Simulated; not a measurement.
# Sc4SiN: from a guess to a relaxed structure, part 2 of 3

Aim: relax a trial structure of Sc4SiN and see where it ends.

DFT PBE, scalar-relativistic, plane waves, PAW. The steps go on from the part before.

### Step 4. A loose first relaxation

input.yaml reads:

```yaml
crystal:
  lattice:
    - [0.0, 3.5741238, 3.5741238]
    - [3.5741238, 0.0, 3.5741238]
    - [3.5741238, 3.5741238, 0.0]
  atoms:
    - { symbol: Sc, position: [0.87760997, 0.37413001, 0.37413001] }
    - { symbol: Sc, position: [0.37413001, 0.37413001, 0.37413001] }
    - { symbol: Sc, position: [0.37413001, 0.87760997, 0.37413001] }
    - { symbol: Sc, position: [0.37413001, 0.37413001, 0.87760997] }
    - { symbol: Si, position: [0.0, 0.0, 0.0] }
    - { symbol: "N", position: [0.75, 0.75, 0.75] }
basis:
  ecutwfc: 420
kpoints:
  mp_grid: { grid: [4, 4, 4] }
hamiltonian:
  xc: pbe
scf:
  occupations: { method: gaussian, width: 0.1 }
  lower_state_search: "off"
output:
  forces: true
  stress: true
  eigenvalues: true
relax:
  adjacent_minimum: "off"
  f_tol: 0.04
  max_steps: 70
  cell: { stress_tol: 0.4 }
```

The run is started by

```sh
$ dft run input.yaml --threads 1 --pin off --max-ram 2560MiB --backend cpu --events-out ev --progress --plain --runs-dir out
```

Output:

```text
Warning: RAYON_NUM_THREADS=1 ignored (pool sized by the plan → 1); use --threads N
Engine: dft, x86_64-unknown-linux-gnu
Pseudopotentials: kind: paw
Pseudopotential: Sc, paw, valence charge 11, recommended cutoff 420 eV (normal), Sc.paw
Pseudopotential: Si, paw, valence charge 4, recommended cutoff 420 eV (normal), Si.paw
Pseudopotential: N, paw, valence charge 5, recommended cutoff 420 eV (normal), N.paw
Functional definition: PBE
  parameter kappa = 0.804
  parameter beta = 0.06672455060314922
  exchange = pbe_x(kappa = kappa, mu = beta*pi^2/3)
  correlation = pbe_c(beta = beta)
Crystal: 6 atoms, lattice volume = 91.314 Å³
Basis set: ecut = 420 eV, 1807 PW (Γ), exchange–correlation on 72×72×72 points (8 copies of the dense FFT grid, shifted against one another)
Bands: 33, of which v1, the nominal top of the filled ones, is band 27 counted from 1 (26 counted from 0)
Symmetry: 24 space group operations
Space group: F-43m (ITA 216), of the structure as read, at distance tolerance 4.5e-5 Å
k-points: 8 of 64 (time reversal used)
Non-local potential: Sc, projectors of the file, l = 0: 3, l = 1: 2, l = 2: 3, l = 3: 1
Non-local potential: Si, projectors of the file, l = 0: 2, l = 1: 2, l = 2: 2
Non-local potential: N, projectors of the file, l = 0: 2, l = 1: 2, l = 2: 1
PAW form: soft (Blöchl's): semilocal exchange-correlation on the pseudo side does not see the compensation charge
PAW one-centre angular grid: Sc, 590 points (default); XC on 64 Gauss nodes
PAW one-centre angular grid: Si, 110 points (default); XC on 64 Gauss nodes
PAW one-centre angular grid: N, 110 points (default); XC on 64 Gauss nodes
Initial density: superposition of atomic densities (neutral atoms: chi_scale 0, normalization atom), corrected by the library's trained network
Initial wavefunctions: pseudopotential atomic-orbital guess
Functional: x = pbe(κ = 0.804, μ = 0.2195149727645171), c = pbe(β = 0.06672455060314922)
SCF iter   1: F=—  HF=-9556.477209 eV  |F-HF|=—  |Δ(HF+E_count)|=         —  Δρ=1.19e-2  dr2=2.42e-1  ethr=1.77e-3  ⟨swp⟩=5.0  Hψ=1102  notcnv=0
preconditioner: auto → Kerker (q_TF=auto, 2.492 Å⁻¹)  [metal: Δε(μ)=0.050 eV  Ē_g=4.676 eV  σ=0.100 eV  W_gap=0.28  n_scr=26 (ndim 8)  ℏωp=17.8 eV  f_vac=0.000  D(μ)=4.17/eV (n_scr^D=26)]
SCF iter   2: F=—  HF=-9556.455648 eV  |F-HF|=—  |Δ(HF+E_count)|=   2.16e-2  Δρ=4.56e-3  dr2=4.12e-2  ethr=4.57e-4  ⟨swp⟩=1.1  Hψ=330  notcnv=0  defer=1
SCF iter   3: F=—  HF=-9556.450147 eV  |F-HF|=—  |Δ(HF+E_count)|=   5.50e-3  Δρ=1.15e-3  dr2=2.56e-3  ethr=7.77e-5  ⟨swp⟩=2.0  Hψ=322  notcnv=0  defer=1
SCF iter   4: F=—  HF=-9556.449666 eV  |F-HF|=—  |Δ(HF+E_count)|=   4.80e-4  Δρ=1.91e-4  dr2=3.14e-5  ethr=4.82e-6  ⟨swp⟩=2.0  Hψ=334  notcnv=0  defer=1
SCF iter   5: F=—  HF=-9556.449686 eV  |F-HF|=—  |Δ(HF+E_count)|=   2.00e-5  Δρ=4.16e-5  dr2=1.78e-6  ethr=5.93e-8  ⟨swp⟩=2.1  Hψ=323  notcnv=0  defer=1
SCF iter   6: F=-9556.449687 eV  HF=-9556.449687 eV  |F-HF|=1.27e-8  |Δ(HF+E_count)|=   2.68e-7  Δρ=8.73e-6  dr2=6.46e-8  ethr=1.89e-10  ⟨swp⟩=8.8  Hψ=1147  notcnv=0
SCF 1 converged in 6 iterations: F = -9556.449687 eV  dr2 = 6.46e-8
relax step   1: F+E_penalty+E_count = -9556.44968673 eV  Δ(F+E_penalty+E_count) = +0.000e0 eV  max|allowed force component| = 5.886e-2 eV/Å  Δτ_max = 0.0000 Å  P = +18.200 GPa  Ω = 91.314 Å³  (6 SCF iters, dr2 threshold 1.00e-7 eV, accepted)
Crystal: 6 atoms, lattice volume = 105.331 Å³
Basis set: ecut = 420 eV, 2085 PW (Γ), exchange–correlation on 72×72×72 points (8 copies of the dense FFT grid, shifted against one another)
Initial density: handed on by an earlier stage of this run
Initial wavefunctions: those handed on with the density
SCF iter   1: F=—  HF=-9557.880985 eV  |F-HF|=—  |Δ(HF+E_count)|=         —  Δρ=3.91e-2  dr2=3.97e0  ethr=3.10e-3  ⟨swp⟩=6.2  Hψ=973  notcnv=0
preconditioner: auto → Resta (q_TF=auto, 2.433 Å⁻¹)  ε∞=13.5  [insulator: Δε(μ)=0.146 eV  Ē_g=4.692 eV  σ=0.100 eV  W_gap=0.60  n_scr=26 (ndim 8)  ℏωp=16.6 eV  f_vac=0.000  D(μ)=3.96/eV (n_scr^D=26)  ε∞_Penn≈13.5]
SCF iter   2: F=—  HF=-9557.461011 eV  |F-HF|=—  |Δ(HF+E_count)|=   4.20e-1  Δρ=1.01e-2  dr2=4.13e-1  ethr=3.10e-3  ⟨swp⟩=2.0  Hψ=363  notcnv=0  defer=7
preconditioner: auto → Kerker (q_TF=auto, 2.433 Å⁻¹)  [metal: Δε(μ)=0.057 eV  Ē_g=4.474 eV  σ=0.100 eV  W_gap=0.30  n_scr=26 (ndim 8)  ℏωp=16.6 eV  f_vac=0.000  D(μ)=4.43/eV (n_scr^D=26)]
SCF iter   3: F=—  HF=-9557.397276 eV  |F-HF|=—  |Δ(HF+E_count)|=   6.37e-2  Δρ=4.55e-3  dr2=3.36e-2  ethr=7.79e-4  ⟨swp⟩=2.1  Hψ=341  notcnv=0  defer=7
SCF iter   4: F=—  HF=-9557.388067 eV  |F-HF|=—  |Δ(HF+E_count)|=   9.21e-3  Δρ=1.23e-3  dr2=4.61e-3  ethr=6.34e-5  ⟨swp⟩=2.0  Hψ=368  notcnv=0  defer=7
SCF iter   5: F=—  HF=-9557.387540 eV  |F-HF|=—  |Δ(HF+E_count)|=   5.27e-4  Δρ=5.84e-4  dr2=7.31e-4  ethr=8.71e-6  ⟨swp⟩=2.0  Hψ=332  notcnv=0  defer=7
SCF iter   6: F=—  HF=-9557.387475 eV  |F-HF|=—  |Δ(HF+E_count)|=   6.52e-5  Δρ=7.02e-5  dr2=6.55e-6  ethr=1.38e-6  ⟨swp⟩=1.9  Hψ=302  notcnv=0  defer=7
SCF iter   7: F=—  HF=-9557.387469 eV  |F-HF|=—  |Δ(HF+E_count)|=   5.85e-6  Δρ=2.68e-5  dr2=1.78e-6  ethr=1.13e-9  ⟨swp⟩=9.4  Hψ=1259  notcnv=0
SCF iter   8: F=-9557.387469 eV  HF=-9557.387469 eV  |F-HF|=1.11e-8  |Δ(HF+E_count)|=   1.52e-7  Δρ=4.05e-6  dr2=2.20e-8  ethr=1.13e-9  ⟨swp⟩=4.1  Hψ=759  notcnv=0
SCF 2 converged in 8 iterations: F = -9557.387469 eV  dr2 = 2.20e-8
relax step   2: F+E_penalty+E_count = -9557.38746862 eV  Δ(F+E_penalty+E_count) = -9.378e-1 eV  max|allowed force component| = 5.342e-2 eV/Å  Δτ_max = 0.0037 Å  P = +4.888 GPa  Ω = 105.331 Å³  energy of the carried Pulay correction = -1.109e-2 eV  (8 SCF iters, dr2 threshold 6.00e-7 eV, accepted)
Crystal: 6 atoms, lattice volume = 111.588 Å³
Basis set: ecut = 420 eV, 2133 PW (Γ), exchange–correlation on 72×72×72 points (8 copies of the dense FFT grid, shifted against one another)
iter 1 solved again at ethr=1.45e-3 eV; its pass at ethr=3.10e-3 eV (dr2=7.68e-1 eV) is discarded
SCF iter   1: F=—  HF=-9557.575856 eV  |F-HF|=—  |Δ(HF+E_count)|=         —  Δρ=1.67e-2  dr2=7.70e-1  ethr=1.45e-3  ⟨swp⟩=1.0  Hψ=1364  notcnv=0
preconditioner: auto → Resta (q_TF=auto, 2.410 Å⁻¹)  ε∞=14.8  [insulator: Δε(μ)=0.129 eV  Ē_g=4.330 eV  σ=0.100 eV  W_gap=0.61  n_scr=26 (ndim 8)  ℏωp=16.1 eV  f_vac=0.000  D(μ)=4.89/eV (n_scr^D=50)  ε∞_Penn≈14.8]
SCF iter   2: F=—  HF=-9557.507513 eV  |F-HF|=—  |Δ(HF+E_count)|=   6.83e-2  Δρ=4.17e-3  dr2=7.26e-2  ethr=1.45e-3  ⟨swp⟩=1.9  Hψ=302  notcnv=0
preconditioner: auto → Kerker (q_TF=auto, 2.410 Å⁻¹)  [metal: Δε(μ)=0.073 eV  Ē_g=4.259 eV  σ=0.100 eV  W_gap=0.38  n_scr=26 (ndim 8)  ℏωp=16.1 eV  f_vac=0.000  D(μ)=4.96/eV (n_scr^D=50)]
SCF iter   3: F=—  HF=-9557.497756 eV  |F-HF|=—  |Δ(HF+E_count)|=   9.76e-3  Δρ=1.49e-3  dr2=5.14e-3  ethr=1.37e-4  ⟨swp⟩=1.8  Hψ=287  notcnv=0
SCF iter   4: F=—  HF=-9557.496565 eV  |F-HF|=—  |Δ(HF+E_count)|=   1.19e-3  Δρ=4.03e-4  dr2=3.12e-4  ethr=9.70e-6  ⟨swp⟩=2.0  Hψ=372  notcnv=0
SCF iter   5: F=—  HF=-9557.496485 eV  |F-HF|=—  |Δ(HF+E_count)|=   8.02e-5  Δρ=9.31e-5  dr2=1.45e-5  ethr=5.88e-7  ⟨swp⟩=2.0  Hψ=341  notcnv=0
SCF iter   6: F=-9557.496485 eV  HF=-9557.496485 eV  |F-HF|=2.16e-8  |Δ(HF+E_count)|=   1.34e-7  Δρ=2.14e-5  dr2=4.11e-7  ethr=1.13e-9  ⟨swp⟩=5.6  Hψ=1277  notcnv=0
SCF 3 converged in 6 iterations: F = -9557.496485 eV  dr2 = 4.11e-7
relax step   3: F+E_penalty+E_count = -9557.49648495 eV  Δ(F+E_penalty+E_count) = -1.090e-1 eV  max|allowed force component| = 1.029e-2 eV/Å  Δτ_max = 0.0011 Å  P = +1.073 GPa  Ω = 111.588 Å³  energy of the carried Pulay correction = -1.555e-2 eV  (6 SCF iters, dr2 threshold 6.00e-7 eV, accepted)
[... 11 lines left out ...]
relax step   4: F+E_penalty+E_count = -9557.50202816 eV  Δ(F+E_penalty+E_count) = -5.543e-3 eV  max|allowed force component| = 2.149e-3 eV/Å  Δτ_max = 0.0002 Å  P = +0.094 GPa  Ω = 113.485 Å³  energy of the carried Pulay correction = -1.684e-2 eV  (6 SCF iters, dr2 threshold 6.00e-7 eV, accepted)
[... 13 lines left out ...]
relax step   5: F+E_penalty+E_count = -9557.53957145 eV  Δ(F+E_penalty+E_count) = -3.754e-2 eV  max|allowed force component| = 2.035e-3 eV/Å  Δτ_max = 0.0000 Å  P = +0.454 GPa  Ω = 113.485 Å³  stress off target by 4.54e-1 GPa  SCF on the basis re-selected at this cell (its energy is not comparable with the rows above)  (6 SCF iters)
[... 12 lines left out ...]
relax step   6: F+E_penalty+E_count = -9557.54035969 eV  Δ(F+E_penalty+E_count) = -7.882e-4 eV  max|allowed force component| = 7.397e-4 eV/Å  Δτ_max = 0.0000 Å  P = +0.038 GPa  Ω = 114.384 Å³  energy of the carried Pulay correction = -5.876e-4 eV  (6 SCF iters, dr2 threshold 5.16e-7 eV, accepted)
iter 1 solved again at ethr=6.33e-7 eV; its pass at ethr=3.10e-3 eV (dr2=3.36e-4 eV) is discarded
SCF iter   1: F=—  HF=-9557.541089 eV  |F-HF|=—  |Δ(HF+E_count)|=         —  Δρ=2.70e-5  dr2=2.32e-7  ethr=6.33e-7  ⟨swp⟩=3.0  Hψ=1736  notcnv=0
eigensolver tolerance schedule: the retry pair's looser diagonalisation over-reported the residual by 1444.47 of it (diagonalisation noise at 0.42 of the residual, at the tolerance the schedule requests for it); recorded, not acted on — ethr = c·dr2/N_el stays at c = 1.0e-1
preconditioner: auto → Kerker (q_TF=auto, 2.400 Å⁻¹)  [metal: Δε(μ)=0.093 eV  Ē_g=4.155 eV  σ=0.100 eV  W_gap=0.48  n_scr=26 (ndim 8)  ℏωp=15.9 eV  f_vac=0.000  D(μ)=5.15/eV (n_scr^D=58)]
SCF iter   2: F=—  HF=-9557.541105 eV  |F-HF|=—  |Δ(HF+E_count)|=   1.53e-5  Δρ=1.32e-5  dr2=2.80e-8  ethr=4.38e-10  ⟨swp⟩=2.6  Hψ=363  notcnv=0
iter 3 did not close the SCF: its close was put off for the readings that it lacked (scf_convergence_deferred on its scf_iter line)
SCF iter   3: F=-9557.541105 eV  HF=-9557.541105 eV  |F-HF|=3.01e-9  |Δ(HF+E_count)|=   1.11e-7  Δρ=2.67e-6  dr2=2.88e-9  ethr=5.28e-11  ⟨swp⟩=2.0  Hψ=351  notcnv=0
iter 4 did not close the SCF: its close was put off for the readings that it lacked (scf_convergence_deferred on its scf_iter line)
SCF iter   4: F=-9557.541105 eV  HF=-9557.541105 eV  |F-HF|=2.91e-11  |Δ(HF+E_count)|=   4.20e-9  Δρ=3.09e-7  dr2=1.11e-10  ethr=5.43e-12  ⟨swp⟩=2.0  Hψ=349  notcnv=0
iter 5 did not close the SCF: its close was put off for the readings that it lacked (scf_convergence_deferred on its scf_iter line)
SCF iter   5: F=-9557.541105 eV  HF=-9557.541105 eV  |F-HF|=1.46e-11  |Δ(HF+E_count)|=  5.46e-12  Δρ=1.16e-7  dr2=2.64e-11  ethr=1.00e-12  ⟨swp⟩=1.0  Hψ=264  notcnv=0
iter 6 did not close the SCF: its close was put off for the readings that it lacked (scf_convergence_deferred on its scf_iter line)
SCF iter   6: F=-9557.541105 eV  HF=-9557.541105 eV  |F-HF|=3.64e-12  |Δ(HF+E_count)|=  3.64e-12  Δρ=3.74e-8  dr2=1.75e-12  ethr=1.00e-12  ⟨swp⟩=1.0  Hψ=264  notcnv=0
SCF iter   7: F=-9557.541105 eV  HF=-9557.541105 eV  |F-HF|=1.82e-12  |Δ(HF+E_count)|=  3.64e-12  Δρ=9.70e-9  dr2=1.33e-13  ethr=1.00e-12  ⟨swp⟩=1.9  Hψ=594  notcnv=0
SCF 7 converged in 7 iterations: F = -9557.541105 eV  dr2 = 1.33e-13
relax step   7: F+E_penalty+E_count = -9557.54110474 eV  Δ(F+E_penalty+E_count) = -7.450e-4 eV  max|allowed force component| = 7.231e-4 eV/Å  Δτ_max = 0.0000 Å  P = +0.039 GPa  Ω = 114.384 Å³  stress off target by 3.92e-2 GPa  SCF on the basis re-selected at this cell (its energy is not comparable with the rows above)  (7 SCF iters)
basis re-selected at this cell: Δ(F+E_penalty+E_count) = -7.450e-4 eV, ΔP = +0.001 GPa vs the last step (what re-selecting the basis moved, of the pressure what is left beyond the Pulay correction that the steps carried, after the strain that the cell walked since its last selection, with what the two solves' SCF thresholds leave and, on support functions, any second-order correction that the steps lacked; it is no measure of the basis error at this ecutwfc). This SCF's stress stands 3.92e-2 GPa from its target on what of the cell is left free (relax.cell.stress_tol is 4.00e-1 GPa) and its largest allowed force component is 7.23e-4 eV/Å (relax.f_tol is 4.00e-2 eV/Å): within both
SCF converged after 7 iterations
Free energy (F): -9557.541105 eV
Harris-Foulkes:  -9557.541105 eV  (|F-HF|=1.82e-12)
Internal energy: -9557.515362 eV  (E = F + TS)
E sigma→0 (E₀):  -9557.528233 eV
Entropy (-TS):   -0.025743 eV (-4.290 meV/atom)
Fermi energy:    9.589452 eV
--- Per-component energies (eV) ---
  E_band       = -617.755773
  E_kinetic    = 1213.574664
  E_local      = -3891.972495  (includes V_loc(G=0)·N_el)
  E_nonlocal   = 416.094278
  E_hartree    = 1387.538074
  E_xc         = -531.637950
  E_vxc        = -638.627996  (∫ρ·V_xc dr)
  E_paw        = -4465.072214  (= ΣΔE_a)
  E_vpaw       = -491.900497  (= ΣTr[D̂ρ^β])
  E_aug_tail   = 0.000130  (compensation charges beyond the density's cutoff)
  E_ewald      = -3686.039850
  E_smearing   = -0.025743  (= −TS)
  E_closure    = 0.000000  (closes the sum)
  Σ components = -9557.541105   (vs F -9557.541105, Δ=0.00e0)
--- Forces (eV/Å), atoms counted from 1 ---
  atom   1  Sc     0.00072308    -0.00072308    -0.00072308
  atom   2  Sc     0.00072308     0.00072308     0.00072308
  atom   3  Sc    -0.00072308     0.00072308    -0.00072308
  atom   4  Sc    -0.00072308    -0.00072308     0.00072308
  atom   5  Si     0.00000000    -0.00000000    -0.00000000
  atom   6  N      0.00000000    -0.00000000    -0.00000000
  max |Σ_I F_I| component: 2.06e-16 eV/Å
--- Stress (GPa, compression-positive) ---
        0.039201      -0.000000      -0.000000
       -0.000000       0.039201       0.000000
       -0.000000       0.000000       0.039201
  P = ⅓ Tr σ = 0.0392 GPa (0.392 kbar)
--- Band table (eV; the first three rows and the last of 8) ---
  k-point 0: bands = ["-39.7506", "-39.4350", "-39.4350", "-39.4350", "-19.3645", "-18.6646", "-18.6646", "-18.6646", "-18.4479", "-18.4479", "-17.8810", "-17.8810", "-17.8810", "-17.6449", "-17.6449", "-17.6449", "-2.5666", "2.5852", "6.2875", "6.9419", "6.9419", "6.9419", "8.5111", "8.5111", "8.5111", "8.9372", "8.9372", "8.9372", "9.8545", "9.8545", "11.2938", "12.7687", "12.7687"]
  k-point 1: bands = ["-39.7188", "-39.4689", "-39.4351", "-39.4351", "-19.2279", "-18.6153", "-18.6075", "-18.6075", "-18.4057", "-18.4057", "-17.9683", "-17.9683", "-17.8808", "-17.8616", "-17.6668", "-17.6668", "-2.5193", "2.5937", "6.3617", "7.1255", "7.1255", "7.3304", "8.0322", "8.3683", "8.3683", "9.2841", "9.2841", "9.3744", "10.1829", "10.1829", "11.6777", "11.8097", "11.8097"]
  k-point 2: bands = ["-39.6744", "-39.5153", "-39.4352", "-39.4352", "-19.0785", "-18.5653", "-18.5653", "-18.3879", "-18.2690", "-18.2436", "-18.2436", "-18.1686", "-18.1686", "-17.8807", "-17.6807", "-17.6807", "-2.4731", "2.6498", "5.9205", "7.3419", "7.3419", "7.7815", "8.3005", "8.3005", "9.2473", "9.4754", "9.4754", "9.6211", "10.3162", "10.9209", "10.9877", "10.9877", "11.1618"]
  k-point 7: bands = ["-39.6089", "-39.5818", "-39.4355", "-39.4355", "-18.7719", "-18.7153", "-18.4814", "-18.4622", "-18.2765", "-18.2540", "-18.2217", "-18.2197", "-18.0023", "-18.0009", "-17.7807", "-17.7794", "-2.4506", "2.7271", "6.3660", "6.3827", "7.9399", "8.0188", "8.5476", "8.7049", "9.1221", "9.3005", "9.6439", "9.7417", "10.4108", "10.4851", "10.6985", "11.0757", "11.6024"]
--- Relaxed structure (5 steps of the walk, 5 accepted, 2 SCFs on fresh bases) ---
  F+E_penalty+E_count = -9557.54110474 eV   max|allowed force component| = 7.231e-4 eV/Å   (the final SCF, on the basis selected at the relaxed cell)
  cell:  # Å, volume = 114.3842 Å³
    - [3.5667604230269127e-34, 3.8528191815194686, 3.8528191815194686]
    - [3.8528191815194686, -2.2164868343095818e-33, 3.8528191815194686]
    - [3.8528191815194686, 3.8528191815194686, 2.6241165969412292e-33]
  atoms:
    - { symbol: Sc, position: [0.8781891988105401, 0.37393693372982, 0.37393693372981995] }
    - { symbol: Sc, position: [0.37393693372982, 0.37393693372982, 0.37393693372982] }
    - { symbol: Sc, position: [0.37393693372982, 0.8781891988105401, 0.37393693372981995] }
    - { symbol: Sc, position: [0.37393693372982, 0.37393693372982, 0.8781891988105401] }
    - { symbol: Si, position: [2.8280851670278725e-20, -3.001878110252988e-21, -3.381062713653456e-20] }
    - { symbol: N, position: [0.75, 0.75, 0.75] }
```

It took 19 s on 1 thread of Intel Xeon Platinum 8375C at 2.90GHz (Ice Lake), shared host; peak memory 0.41 GiB.

Relaxation path:

| step | energy from step 1 (eV/cell) | largest force component (eV/Å) | pressure (GPa) | volume (Å³) |
| --- | --- | --- | --- | --- |
| 1 | 0.0000 | 0.0589 | 18.20 | 91.31 |
| 2 | -0.9378 | 0.0534 | 4.89 | 105.33 |
| 3 | -1.0468 | 0.0103 | 1.07 | 111.59 |
| 4 | -1.0523 | 0.0021 | 0.09 | 113.48 |
| 5 | -1.0899 | 0.0020 | 0.45 | 113.48 |
| 6 | -1.0907 | 0.0007 | 0.04 | 114.38 |
| 7 | -1.0914 | 0.0007 | 0.04 | 114.38 |

Step 1 is the start. Steps 5, 7 each repeat the geometry before them on a plane-wave basis chosen anew, so the energy can jump there without any move.

Lengths and angles in the start's conventional setting:

|  | before | after | change |
| --- | --- | --- | --- |
| a (Å) | 7.148 | 7.706 | +7.8 % |
| b (Å) | 7.148 | 7.706 | +7.8 % |
| c (Å) | 7.148 | 7.706 | +7.8 % |
| volume (Å³/atom) | 15.22 | 19.06 | +25.3 % |
| shortest distance (Å) | 2.510 | 2.701 | +7.6 % |
| space group (0.01 Å) | F-43m | F-43m | same |

The run keeps the 24 symmetry operations of the start, so it could not have lowered the symmetry.

### Step 5. Spin check on a coarse mesh

input.yaml reads:

```yaml
crystal:
  lattice:
    - [0.0, 3.8528191815, 3.8528191815]
    - [3.8528191815, 0.0, 3.8528191815]
    - [3.8528191815, 3.8528191815, 0.0]
  atoms:
    - { symbol: Sc, position: [0.6260630663, 0.6260630663, 0.1218108012] }
    - { symbol: Sc, position: [0.6260630663, 0.1218108012, 0.6260630663] }
    - { symbol: Sc, position: [0.1218108012, 0.6260630663, 0.6260630663] }
    - { symbol: Sc, position: [0.6260630663, 0.6260630663, 0.6260630663] }
    - { symbol: Si, position: [0.0, 0.0, 0.0] }
    - { symbol: "N", position: [0.25, 0.25, 0.25], spin: 1.0 }
basis:
  ecutwfc: 420
kpoints:
  mp_grid: { grid: [4, 4, 4] }
hamiltonian:
  xc: pbe
scf:
  occupations: { method: gaussian, width: 0.1 }
  lower_state_search: "off"
output:
  forces: true
  stress: true
  eigenvalues: true
  populations: true
magnetization:
  spin_polarized: true
```

The run is started by

```sh
$ dft run input.yaml --threads 1 --pin off --max-ram 2560MiB --backend cpu --events-out ev --progress --plain --runs-dir out
```

Output, shortened:

```text
[...]
SCF converged after 18 iterations
Magnetization: -0.0000 μB (26.5000 up, 26.5000 down)
Absolute magnetization: 0.0000 μB (∫|ρ↑−ρ↓|, with the PAW one-centre terms)
Spin contamination: 0.0000 ħ² per cell (⟨S²⟩ above its minimum at these occupations)
[...]
       -0.000000       0.039183       0.000000
       -0.000000       0.000000       0.039183
  P = ⅓ Tr σ = 0.0392 GPa (0.392 kbar)
--- Band table (eV; the first three rows and the last of 16) ---
[...]
--- Löwdin populations: 6 sites ---
  site symbol       q [e]    m [muB]
     0     Sc     10.6091    -0.0000
     1     Sc     10.6091    -0.0000
     2     Sc     10.6091    -0.0000
     3     Sc     10.6091    -0.0000
     4     Si      4.5391     0.0000
     5      N      5.7616     0.0000
  spilling = 0.004959 (of n_electrons = 53.000000)
```

It took 9.8 s on 1 thread of Intel Xeon Platinum 8375C at 2.90GHz (Ice Lake), shared host; peak memory 0.42 GiB.

Per atom:

| atom | Löwdin electrons |
| --- | --- |
| Sc1 | 10.61 |
| Sc2 | 10.61 |
| Sc3 | 10.61 |
| Sc4 | 10.61 |
| Si5 | 4.54 |
| N6 | 5.76 |

The Löwdin counts miss 0.26 of the 53 electrons, which the atomic orbitals do not span, so they are no charges.

The same cell is solved with trial moments on N. The largest site moment that stays is 0.00 μB and the cell's total 0.00 μB. The workflow keeps spin only above 0.25 μB on a site, so the next run goes without spin.

(Continued in part 3 of 3.)
